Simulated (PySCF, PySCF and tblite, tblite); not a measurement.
# C6H12S: a path driven as rotation about a bond, and NMR exchange, part 2 of 2

PySCF and tblite. Atoms count from 0. The steps go on from the part before.

## 7. Shieldings, saddle of leg 1: PBE0/pcSseg-1 in water

Job settings and geometry (Å):

```
{"job": {"kind": "nmr", "xc": "PBE0", "basis": "pcSseg-1", "solvent": "water", "pop": false}, "charge": 0, "multiplicity": 1}
S      2.963268     0.295721     0.342381
C      1.230942     0.108681    -0.274413
C      0.435240     1.348865     0.110341
C     -0.997532     1.236528    -0.404400
C     -1.663799    -0.020922     0.145417
C     -0.856459    -1.258044    -0.235336
C      0.576943    -1.145699     0.282432
H      3.065326    -0.908839     0.895600
H      1.309096     0.039855    -1.363693
H      0.916964     2.238174    -0.301014
H      0.430883     1.443903     1.198817
H     -0.988252     1.195391    -1.496197
H     -1.562833     2.121499    -0.107050
H     -2.679388    -0.106140    -0.245770
H     -1.728540     0.049228     1.233682
H     -1.322980    -2.153628     0.179589
H     -0.840479    -1.361127    -1.322890
H      1.146214    -2.031247    -0.011905
H      0.565384    -1.092198     1.374408
```

Standard output:

```text
coarse grid: 15584 points
cycle   1  E = -633.5067519353  dE =  7.268e-01  |g| = 3.764e-01  |ddm| = 3.814e+00
cycle   2  E = -633.5026071449  dE =  4.145e-03  |g| = 4.180e-01  |ddm| = 7.557e-01
cycle   3  E = -633.5473806210  dE = -4.477e-02  |g| = 4.613e-02  |ddm| = 3.906e-01
cycle   4  E = -633.5478120197  dE = -4.314e-04  |g| = 2.030e-02  |ddm| = 7.309e-02
cycle   5  E = -633.5478989882  dE = -8.697e-05  |g| = 5.333e-03  |ddm| = 2.387e-02
cycle   6  E = -633.5479050672  dE = -6.079e-06  |g| = 1.754e-03  |ddm| = 5.891e-03
final grid: 143464 points
cycle   7  E = -633.5945706075  dE = -6.941e-05  |g| = 9.719e-03  |ddm| = 4.277e-02
cycle   8  E = -633.5945566173  dE =  1.399e-05  |g| = 1.229e-02  |ddm| = 2.039e-02
cycle   9  E = -633.5945947782  dE = -3.816e-05  |g| = 7.476e-04  |ddm| = 1.138e-02
cycle  10  E = -633.5945948884  dE = -1.101e-07  |g| = 2.987e-04  |ddm| = 1.005e-03
cycle  11  E = -633.5945949096  dE = -2.119e-08  |g| = 6.709e-05  |ddm| = 2.927e-04
cycle  12  E = -633.5945949106  dE = -1.042e-09  |g| = 1.126e-05  |ddm| = 7.889e-05
cycle  13  E = -633.5945949106  dE = -3.229e-11  |g| = 1.411e-06  |ddm| = 1.453e-05
converged SCF energy = -633.5945949106

GIAO shielding tensors (ppm)
atom      isotropic    diamagn.    paramagn.     s11        s22        s33       span
  0 S      557.715    1055.734    -498.019    374.539    453.998    844.607    470.067
  1 C      142.563     247.804    -105.241    122.767    143.430    161.492     38.725
  2 C      146.502     247.704    -101.203    128.570    148.214    162.721     34.151
  3 C      157.040     246.682     -89.641    154.946    156.031    160.144      5.198
  4 C      158.285     247.107     -88.823    153.753    157.280    163.820     10.067
  5 C      155.960     246.860     -90.900    153.270    155.022    159.590      6.320
  6 C      146.052     248.376    -102.324    131.327    143.238    163.590     32.264
  7 H       29.602      29.490       0.112     22.551     27.981     38.275     15.724
  8 H       28.633      31.534      -2.901     22.988     30.139     32.773      9.784
  9 H       29.735      30.392      -0.657     24.328     29.697     35.181     10.853
 10 H       30.422      31.116      -0.693     26.659     30.169     34.439      7.780
 11 H       30.396      30.635      -0.240     26.595     28.332     36.260      9.666
 12 H       29.915      29.408       0.506     24.738     27.740     37.266     12.528
 13 H       30.031      29.372       0.658     25.164     27.587     37.341     12.177
 14 H       30.513      30.620      -0.107     27.257     28.050     36.231      8.974
 15 H       29.896      29.687       0.209     24.725     27.822     37.142     12.417
 16 H       30.333      30.853      -0.520     26.498     28.475     36.026      9.529
 17 H       29.769      31.184      -1.415     24.284     29.927     35.096     10.812
 18 H       30.372      31.841      -1.469     26.497     30.465     34.153      7.656
```

Run time: 27 s. Hardware: 1 thread of Arm Neoverse V1, shared host; peak memory 0.96 GiB.

In short: HOMO -6.83 eV, LUMO 0.83 eV; dipole 2.74 D.

## 8. Shieldings, end: PBE0/pcSseg-1 in water

Job settings and geometry (Å):

```
{"job": {"kind": "nmr", "xc": "PBE0", "basis": "pcSseg-1", "solvent": "water", "pop": false}, "charge": 0, "multiplicity": 1}
S      2.897175     0.288008     0.581449
C      1.221510     0.093801    -0.162570
C      0.417873     1.348400     0.148186
C     -0.987318     1.231889    -0.436729
C     -1.691924    -0.006951     0.107884
C     -0.877925    -1.259802    -0.200606
C      0.527507    -1.144073     0.386329
H      3.371003    -0.881949     0.158322
H      1.370068     0.002430    -1.242662
H      0.927434     2.223579    -0.260265
H      0.357985     1.471473     1.232338
H     -0.922611     1.164202    -1.525463
H     -1.559984     2.127750    -0.190411
H     -2.686961    -0.092777    -0.333008
H     -1.811229     0.089917     1.189350
H     -1.373605    -2.140575     0.212065
H     -0.808529    -1.390711    -1.283351
H      1.106830    -2.039436     0.146271
H      0.466820    -1.064048     1.474180
```

Standard output:

```text
coarse grid: 15584 points
cycle   1  E = -633.5085697386  dE =  7.278e-01  |g| = 3.771e-01  |ddm| = 3.817e+00
cycle   2  E = -633.5039496848  dE =  4.620e-03  |g| = 4.206e-01  |ddm| = 7.627e-01
cycle   3  E = -633.5493860092  dE = -4.544e-02  |g| = 4.573e-02  |ddm| = 3.958e-01
cycle   4  E = -633.5498052358  dE = -4.192e-04  |g| = 2.034e-02  |ddm| = 7.302e-02
cycle   5  E = -633.5498928365  dE = -8.760e-05  |g| = 5.341e-03  |ddm| = 2.414e-02
cycle   6  E = -633.5498989505  dE = -6.114e-06  |g| = 1.731e-03  |ddm| = 5.906e-03
final grid: 143464 points
cycle   7  E = -633.5964862870  dE = -5.810e-05  |g| = 9.522e-03  |ddm| = 3.839e-02
cycle   8  E = -633.5964726741  dE =  1.361e-05  |g| = 1.207e-02  |ddm| = 2.004e-02
cycle   9  E = -633.5965094074  dE = -3.673e-05  |g| = 7.331e-04  |ddm| = 1.125e-02
cycle  10  E = -633.5965095153  dE = -1.079e-07  |g| = 2.774e-04  |ddm| = 9.626e-04
cycle  11  E = -633.5965095336  dE = -1.832e-08  |g| = 6.021e-05  |ddm| = 2.719e-04
cycle  12  E = -633.5965095344  dE = -8.256e-10  |g| = 1.194e-05  |ddm| = 7.140e-05
converged SCF energy = -633.5965095344

GIAO shielding tensors (ppm)
atom      isotropic    diamagn.    paramagn.     s11        s22        s33       span
  0 S      560.351    1055.639    -495.289    376.884    476.610    827.558    450.675
  1 C      140.935     247.704    -106.769    121.351    142.492    158.961     37.610
  2 C      151.401     247.423     -96.022    141.621    150.043    162.538     20.916
  3 C      156.974     246.288     -89.314    154.246    156.999    159.677      5.430
  4 C      158.176     247.010     -88.834    153.890    157.304    163.334      9.444
  5 C      156.833     246.984     -90.151    154.099    155.794    160.605      6.505
  6 C      143.231     248.124    -104.893    128.742    138.931    162.020     33.278
  7 H       29.280      29.574      -0.294     22.028     26.667     39.146     17.118
  8 H       28.652      31.821      -3.169     23.172     30.146     32.638      9.466
  9 H       29.797      30.149      -0.352     24.154     29.561     35.676     11.522
 10 H       30.550      30.867      -0.316     26.607     30.268     34.776      8.169
 11 H       30.339      30.546      -0.208     26.520     28.302     36.194      9.674
 12 H       29.847      29.271       0.576     24.657     27.662     37.220     12.563
 13 H       30.020      29.297       0.724     25.141     27.597     37.323     12.183
 14 H       30.522      30.467       0.055     27.207     28.067     36.292      9.085
 15 H       29.938      29.689       0.249     24.748     27.846     37.220     12.472
 16 H       30.375      30.943      -0.568     26.570     28.479     36.076      9.506
 17 H       29.775      31.506      -1.730     24.386     30.021     34.920     10.534
 18 H       30.327      31.337      -1.011     26.638     30.254     34.088      7.449
```

Run time: 25 s. Hardware: 1 thread of Arm Neoverse V1, shared host; peak memory 1 GiB.

In short: HOMO -6.84 eV, LUMO 0.77 eV; dipole 2.62 D.

## 9. The path in numbers

Job settings and geometry (Å):

```
{"job": {"smiles": "SC1CCCCC1", "charge": 0, "mult": 1, "motion": "rotation", "what": "single bond", "atoms": [1, 0], "drives": [{"terms": [["t", [2, 1, 0, 7], 0.3333333333333333], ["t", [6, 1, 0, 7], 0.3333333333333333], ["t", [8, 1, 0, 7], 0.3333333333333333]], "by": 120, "n": 8}], "study": "path", "level": {"kind": "nmr", "xc": "PBE0", "basis": "pcSseg-1", "solvent": "water"}, "fields": [270, 400, 500], "first": 2, "seed": 686, "kind": "path"}, "charge": 0, "multiplicity": 1}
S      3.003416     0.053725     0.128534
C      1.234228     0.012381    -0.354760
C      0.510311     1.267296     0.111131
C     -0.945641     1.229759    -0.349275
C     -1.640984    -0.022726     0.176475
C     -0.903501    -1.275822    -0.286719
C      0.552428    -1.241211     0.173864
H      2.787247     0.083729     1.442231
H      1.270445    -0.014290    -1.447332
H      1.010426     2.153168    -0.285075
H      0.546466     1.320363     1.202938
H     -0.979643     1.232637    -1.441191
H     -1.463896     2.123018     0.004603
H     -2.674125    -0.048891    -0.175221
H     -1.660401     0.004283     1.268658
H     -1.391751    -2.167246     0.111685
H     -0.936534    -1.334282    -1.377111
H      1.082458    -2.128448    -0.177794
H      0.589246    -1.238195     1.266899
```

Standard output:

```text
stationary points (kcal/mol above the start)
  n  kind          group   xTB      DFT    lowest mode
  0  minimum      Cs       0.00     0.00     130.5
  1  saddle       C1       1.84     1.59    -183.5
  2  minimum      C1       1.24     0.41     125.7

GFN2-xTB energies: T/K, barrier G, reaction G (kcal/mol), k forward, k back (1/s)
 150.00     1.65     1.08   2.49e+10   4.62e+11
 200.00     1.70     1.05   1.14e+11   8.08e+11
 250.00     1.78     1.03   2.88e+11   1.14e+12
 298.15     1.88     1.00   5.24e+11   1.43e+12
 350.00     1.99     0.98   8.33e+11    1.7e+12
 400.00     2.12     0.95   1.16e+12   1.94e+12
 500.00     2.40     0.91   1.86e+12   2.32e+12

PBE0/pcSseg-1 + D3(BJ), IEF-PCM water energies: T/K, barrier G, reaction G (kcal/mol), k forward, k back (1/s)
 150.00     1.39     0.25   5.92e+10   6.86e+10
 200.00     1.45     0.23   2.18e+11   1.93e+11
 250.00     1.53     0.20   4.83e+11   3.63e+11
 298.15     1.62     0.18   8.09e+11   5.47e+11
 350.00     1.73     0.15   1.21e+12   7.52e+11
 400.00     1.86     0.13   1.61e+12   9.47e+11
 500.00     2.14     0.08   2.41e+12   1.31e+12
```

Barriers by level (kcal/mol; entropies in cal/(mol K)). Zero-point and thermal terms come from xTB in every row. ΔG‡ leaves symmetry out; the rate counts equivalent paths (a factor of 2); effective ΔG‡, where given, is the barrier that would give that rate by Eyring's equation alone:

```csv
level,ΔE‡,with zero-point,ΔH‡,ΔS‡,ΔG‡ (298 K),ΔE of reaction,k at 298 K (1/s),effective ΔG‡
GFN2-xTB,1.84,1.60,1.24,-2.1,1.88,1.24,5.2e+11,1.46
"PBE0/pcSseg-1 + D3(BJ), IEF-PCM water",1.59,1.34,0.98,-2.1,1.62,0.41,8.1e+11,1.21
```

Sites that the driver pairs across this motion, and where their lines would merge (no couplings; faster rotations or exchange between molecules can average them sooner):

```csv
nucleus,sites: shielding (ppm),proton frequency (MHz),spread (Hz),coalescence (K),lines at 298 K
¹³C,"C2, C6: 143.0; C2 (end): 151.4; C6 (end): 143.2",500,1053,below 40,1
¹H,H8: 29.38; H8 (end): 28.65,500,364,below 40,–
¹H,H7: 29.66; H7 (end): 29.28,500,188,below 40,–
¹³C,"C3, C5: 155.7; C3 (end): 157.0; C5 (end): 156.8",500,162,below 40,1
¹H,"H9, H17: 29.51; H9 (end): 29.80; H17 (end): 29.78",500,142,below 40,1
¹H,"H10, H18: 30.47; H10 (end): 30.55; H18 (end): 30.33",500,112,below 40,1
¹H,"H12, H15: 29.89; H12 (end): 29.85; H15 (end): 29.94",500,46,below 40,1
¹H,H14: 30.57; H14 (end): 30.52,500,22,below 40,–
```

Rows that set an atom against itself at the end compare its shielding in the two forms.

## 10. Nudged elastic band

Job settings and geometry (Å):

```
{"job": {"spring": 0.001, "climb": false, "steps": 60, "xc": "GFN2-xTB", "basis": "xTB", "kind": "neb"}, "charge": 0, "multiplicity": 1}
S      3.003416     0.053725     0.128534
C      1.234228     0.012381    -0.354760
C      0.510311     1.267296     0.111131
C     -0.945641     1.229759    -0.349275
C     -1.640984    -0.022726     0.176475
C     -0.903501    -1.275822    -0.286719
C      0.552428    -1.241211     0.173864
H      2.787247     0.083729     1.442231
H      1.270445    -0.014290    -1.447332
H      1.010426     2.153168    -0.285075
H      0.546466     1.320363     1.202938
H     -0.979643     1.232637    -1.441191
H     -1.463896     2.123018     0.004603
H     -2.674125    -0.048891    -0.175221
H     -1.660401     0.004283     1.268658
H     -1.391751    -2.167246     0.111685
H     -0.936534    -1.334282    -1.377111
H      1.082458    -2.128448    -0.177794
H      0.589246    -1.238195     1.266899
```

Standard output:

```text
image   E - E0 / eV
  0       0.0000
  1       0.0164
  2       0.0546
  3       0.0803
  4       0.0762
  5       0.0603
  6       0.0536
```

This input is unsound on purpose: springs far too weak.

The highest point is number 3, 1.9 kcal/mol above the first.

## 11. What came out

The summary covers parts 1 to 2.

```
                                       quantity                             value
barrier (PBE0/pcSseg-1 + D3(BJ), IEF-PCM water)  ΔE‡ 1.6, ΔG‡(298 K) 1.6 kcal/mol
                             barrier (GFN2-xTB)                  ΔE‡ 1.8 kcal/mol
                                  rate at 298 K                       8.1e+11 s⁻¹
                                end of the path       0.4 kcal/mol from the start
```

What this shows: DFT puts the top 1.6 kcal/mol above the start (xTB: 1.8); the rate from the DFT barrier is 8.1e+11 s⁻¹ at 298 K. An error of 1.4 kcal/mol changes that rate tenfold.
